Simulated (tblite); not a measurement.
**Si2H2Cl2O2 (SMILES Cl[SiH]1O[SiH](Cl)O1): GFN1-xTB (ddCPCM ε = 32.7)**

Aim: the energy change on altering one bond length of Si2H2Cl2O2 at GFN1-xTB (ddCPCM ε = 32.7), from 2 runs. Input form: a Python script.

The calculation is run with tblite 0.8.0.

4 further runs of the same task are left out: 4 set aside as unsound or not needed.

## (1) The system as given

Si2H2Cl2O2 has 8 atoms, charge 0, and is taken as a singlet. As SMILES, `Cl[SiH]1O[SiH](Cl)O1`. The shape is that of a GFN2-xTB optimisation.

Bond lengths: Cl1–Si2 1.959 Å, Si2–O3 1.667 Å, O3–Si4 1.668 Å, Si4–Cl5 1.959 Å, Si2–O6 1.669 Å, Si4–O6 1.667 Å, Si2–H7 1.437 Å, Si4–H8 1.437 Å. Some angles: Cl1–Si2–O3 112.6°, Cl1–Si2–O6 113.0°, O3–Si2–O6 87.8°, Si2–O3–Si4 92.2°, O3–Si4–Cl5 112.6°, O3–Si4–O6 87.8°, Cl5–Si4–O6 113.0°, Si2–O6–Si4 92.1°, Cl1–Si2–H7 119.3°, O3–Si2–H7 110.1°.

## (2) Energy and one-electron properties at GFN1-xTB (ddCPCM ε = 32.7)

Input file calc.py:

```python
import json
import numpy as np
from tblite.interface import Calculator
from tblite.interface import symbols_to_numbers

geometry = """
Cl     1.559720    -2.086220     0.902830
Si     0.942680    -0.236590     0.712850
O      0.722940     0.204440    -0.879270
Si    -0.917050     0.414880    -0.661400
Cl    -1.983130    -0.844020    -1.718410
O     -0.705440    -0.075440     0.918090
H      1.623440     0.809320     1.425290
H     -1.243160     1.813630    -0.699980
"""
lines = [l.split() for l in geometry.strip().splitlines()]
symbols = [l[0] for l in lines]
numbers = np.array(symbols_to_numbers(symbols))
positions = np.array([l[1:4] for l in lines], float) / 0.5291772

tb = Calculator("GFN1-xTB", numbers, positions, charge=0, uhf=0)
tb.add("ddX-solvation", 32.7, "cpcm")
tb.add("bond-orders")
tb.add("molecular-multipoles")
wfn = tb.singlepoint()

thr = 0.3
print(f"Total energy: {wfn.get('energy') * 2625.4996:.8f} kJ/mol")
eps = np.atleast_2d(wfn.get("orbital-energies")) * 27.211386
occ = np.atleast_2d(wfn.get("orbital-occupations"))
filled = occ.sum(axis=0) if eps.shape[0] == 1 else occ[0]
homo = np.nonzero(filled > 0.5)[0].max()
print("  MO   occupation   energy/eV")
for i in range(max(0, homo - 4), min(eps.shape[1], homo + 5)):
    print(f"{i + 1:4d} {filled[i]:10.4f} {eps[0, i]:12.4f}")
mu = wfn.get("dipole") * 2.541746
print(f"Dipole moment: {np.linalg.norm(mu):.4f} D, components " + " ".join(f"{c:.4f}" for c in mu))
q = wfn.get("charges")
print("atom     charge    atomic energy/Eh")
for i, (s, e) in enumerate(zip(symbols, wfn.get("energies"))):
    print(f"{s:<2}{i + 1:<3} {q[i]:9.4f} {e:14.6f}")
bo = wfn.get("bond-orders")
bo = bo[..., 0] if bo.ndim == 3 else bo
print("Bond orders above {}:".format(thr))
for i in range(len(symbols)):
    for k in range(i):
        if bo[i, k] > thr:
            print(f"  {symbols[k]}{k + 1}-{symbols[i]}{i + 1}  {bo[i, k]:.3f}")
print("traceless quadrupole (xx xy yy xz yz zz, e bohr^2):", np.round(wfn.get("quadrupole"), 4))
out = {k: np.asarray(wfn.get(k)).tolist() for k in ("energy", "gradient", "charges", "dipole", "orbital-energies", "orbital-occupations", "bond-orders", "energies", "quadrupole")}
out.update(symbols=symbols, positions=(positions * 0.529177210903).tolist())
json.dump(out, open("results.json", "w"))
```

On the command line:

```console
$ python calc.py
```

Standard output:

```text
------------------------------------------------------------
  cycle        total energy    energy error   density error
------------------------------------------------------------
      1     -22.70798429228  -2.2823274E+01   6.8011903E-01
      2     -23.04404538843  -3.3606110E-01   3.4901398E-01
      3     -23.04871323419  -4.6678458E-03   1.3758756E-01
      4     -23.04900958321  -2.9634902E-04   2.3247765E-02
      5     -23.04958105721  -5.7147400E-04   9.4632579E-03
      6     -23.04964854623  -6.7489020E-05   8.3476886E-03
      7     -23.04985830558  -2.0975934E-04   1.4839774E-03
      8     -23.04986391991  -5.6143325E-06   6.1002721E-04
      9     -23.04986478587  -8.6595424E-07   2.9255030E-04
     10     -23.04986505001  -2.6414815E-07   1.1551816E-05
------------------------------------------------------------

 total:                                   0.174 sec
Total energy: -60517.41146886 kJ/mol
  MO   occupation   energy/eV
  14     2.0000     -12.7337
  15     2.0000     -12.6328
  16     2.0000     -12.3482
  17     2.0000     -12.1841
  18     2.0000     -12.0354
  19     0.0000      -4.3874
  20     0.0000      -3.7410
  21     0.0000      -3.5316
  22     0.0000      -3.3933
Dipole moment: 1.4645 D, components 0.2049 1.3944 0.3980
atom     charge    atomic energy/Eh
Cl1     -0.0514      -4.251830
Si2      0.5466      -2.045502
O 3     -0.4797      -4.712660
Si4      0.5468      -2.045480
Cl5     -0.0520      -4.252043
O 6     -0.4798      -4.712814
H 7     -0.0153      -0.514772
H 8     -0.0152      -0.514763
Bond orders above 0.3:
  Cl1-Si2  1.457
  Si2-O3  1.120
  O3-Si4  1.118
  Si4-Cl5  1.456
  Si2-O6  1.117
  Si4-O6  1.120
  Si2-H7  0.937
  Si4-H8  0.937
traceless quadrupole (xx xy yy xz yz zz, e bohr^2): [ 1.6131 -2.2019 -1.0713  7.4354 -0.3868 -0.5418]
```

Run time: 0.42 s. Hardware: 1 thread of Arm Neoverse N1, shared host.

Atomic charges (e):

```csv
atom,Mulliken
Cl1,-0.051
Si2,+0.547
O3,-0.480
Si4,+0.547
Cl5,-0.052
O6,-0.480
H7,-0.015
H8,-0.015
```

## (3) The distorted shape

Input file script.py:

```python
"""GFN1-xTB single point with population analysis"""
import json
import numpy as np
from tblite.interface import Calculator

symbols = ["Cl", "Si", "O", "Si", "Cl", "O", "H", "H"]
numbers = np.array([17, 14, 8, 14, 17, 8, 1, 1])
positions = np.array([
    [1.559720, -2.086220, 0.902830],
    [0.942680, -0.236590, 0.712850],
    [0.722940, 0.204440, -0.879270],
    [-0.917050, 0.414880, -0.661400],
    [-1.983130, -0.844020, -1.718410],
    [-0.705440, -0.075440, 0.918090],
    [1.623440, 0.809320, 1.425290],
    [-1.504002, 2.932431, -0.730839],
]) / 0.529177210903  # angstrom to bohr

xtb = Calculator("GFN1-xTB", numbers, positions, charge=0, uhf=0)
xtb.add("ddX-solvation", 32.7, "cpcm")
xtb.add("bond-orders")
xtb.add("molecular-multipoles")
result = xtb.singlepoint()

thr = 0.3
print(f"E(total): {result.get('energy'):.8f} Eh")
eps = np.atleast_2d(result.get("orbital-energies")) * 27.211386
occ = np.atleast_2d(result.get("orbital-occupations"))
filled = occ.sum(axis=0) if eps.shape[0] == 1 else occ[0]
homo = np.nonzero(filled > 0.5)[0].max()
print(f"HOMO {eps[0, homo]:.4f} eV")
if homo + 1 < eps.shape[1]:
    print(f"LUMO {eps[0, homo + 1]:.4f} eV, gap {eps[0, homo + 1] - eps[0, homo]:.4f} eV")
mu = result.get("dipole") * 2.541746
print(f"dipole: {np.linalg.norm(mu):.4f} D, components " + " ".join(f"{c:.4f}" for c in mu))
q = result.get("charges")
print("atom     charge    atomic energy/Eh")
for i, (s, e) in enumerate(zip(symbols, result.get("energies"))):
    print(f"{s:<2}{i + 1:<3} {q[i]:9.4f} {e:14.6f}")
bo = result.get("bond-orders")
bo = bo[..., 0] if bo.ndim == 3 else bo
print("Wiberg-Mayer bond orders above {}:".format(thr))
for i in range(len(symbols)):
    for k in range(i):
        if bo[i, k] > thr:
            print(f"  {symbols[k]}{k + 1}-{symbols[i]}{i + 1}  {bo[i, k]:.3f}")
print("traceless quadrupole (xx xy yy xz yz zz, e bohr^2):", np.round(result.get("quadrupole"), 4))
out = {k: np.asarray(result.get(k)).tolist() for k in ("energy", "gradient", "charges", "dipole", "orbital-energies", "orbital-occupations", "bond-orders", "energies", "quadrupole")}
out.update(symbols=symbols, positions=(positions * 0.529177210903).tolist())
json.dump(out, open("results.json", "w"))
```

On the command line:

```console
$ python script.py
```

Standard output:

```text
------------------------------------------------------------
  cycle        total energy    energy error   density error
------------------------------------------------------------
      1     -22.56085535086  -2.2665381E+01   6.9334455E-01
      2     -22.91774502738  -3.5688968E-01   3.4622676E-01
      3     -22.89819975883   1.9545269E-02   1.7890302E-01
      4     -22.89779350513   4.0625370E-04   9.9901132E-02
      5     -22.93135332073  -3.3559816E-02   2.0972483E-02
      6     -22.93314205759  -1.7887369E-03   5.4711894E-03
      7     -22.93306132599   8.0731604E-05   6.3875951E-03
      8     -22.93319128614  -1.2996015E-04   1.6679851E-03
      9     -22.93319973508  -8.4489421E-06   4.4223370E-04
     10     -22.93320031402  -5.7893724E-07   1.1433444E-04
     11     -22.93320035618  -4.2159304E-08   2.1576513E-05
     12     -22.93320035722  -1.0366783E-09   1.2146048E-05
------------------------------------------------------------

 total:                                   0.172 sec
E(total): -22.93320036 Eh
HOMO -10.9499 eV
LUMO -7.5741 eV, gap 3.3758 eV
dipole: 1.7564 D, components 0.7189 -1.5670 0.3353
atom     charge    atomic energy/Eh
Cl1     -0.0382      -4.246714
Si2      0.5556      -2.040303
O 3     -0.4622      -4.705514
Si4      0.5846      -1.978115
Cl5      0.0289      -4.219635
O 6     -0.4622      -4.705613
H 7     -0.0112      -0.512992
H 8     -0.1952      -0.524314
Wiberg-Mayer bond orders above 0.3:
  Cl1-Si2  1.470
  Si2-O3  1.099
  O3-Si4  1.131
  Si4-Cl5  1.489
  Si2-O6  1.096
  Si4-O6  1.133
  Si2-H7  0.934
  Si4-H8  0.806
traceless quadrupole (xx xy yy xz yz zz, e bohr^2): [ 3.7046  6.9409 -6.3945  8.7559  4.7823  2.6899]
```

It took 0.36 s on 1 thread of Arm Neoverse N1, shared host.

Atomic charges (e):

```csv
atom,Mulliken
Cl1,-0.038
Si2,+0.556
O3,-0.462
Si4,+0.585
Cl5,+0.029
O6,-0.462
H7,-0.011
H8,-0.195
```

## (4) What came out

At GFN1-xTB (ddCPCM ε = 32.7):

```
                                                          quantity         value
                                         first shape: total energy  -23.04987 Eh
                                        first shape: dipole moment        1.46 D
                                          first shape: HOMO energy     -12.04 eV
                                          first shape: LUMO energy      -4.39 eV
                                        first shape: HOMO–LUMO gap       7.65 eV
                             first shape: largest force on an atom    2.632 eV/Å
                                     distorted shape: total energy  -22.93320 Eh
                                    distorted shape: dipole moment        1.76 D
                                      distorted shape: HOMO energy     -10.95 eV
                                      distorted shape: LUMO energy      -7.57 eV
                                    distorted shape: HOMO–LUMO gap       3.38 eV
                         distorted shape: largest force on an atom    2.734 eV/Å
energy change with the Si4–H8 bond stretched from 1.437 to 2.586 Å      3.175 eV
```

**Reading.** With the Si4–H8 bond stretched from 1.437 to 2.586 Å the energy rises by 3.17 eV (73 kcal/mol). The first shape isn't relaxed at this level, so the change isn't measured from a minimum. The largest force (first shape) is 2.63 eV/Å: the shape isn't a stationary point for this species at this level. Mulliken charges (distorted shape) run from -0.46 on O6 to +0.58 on Si4.
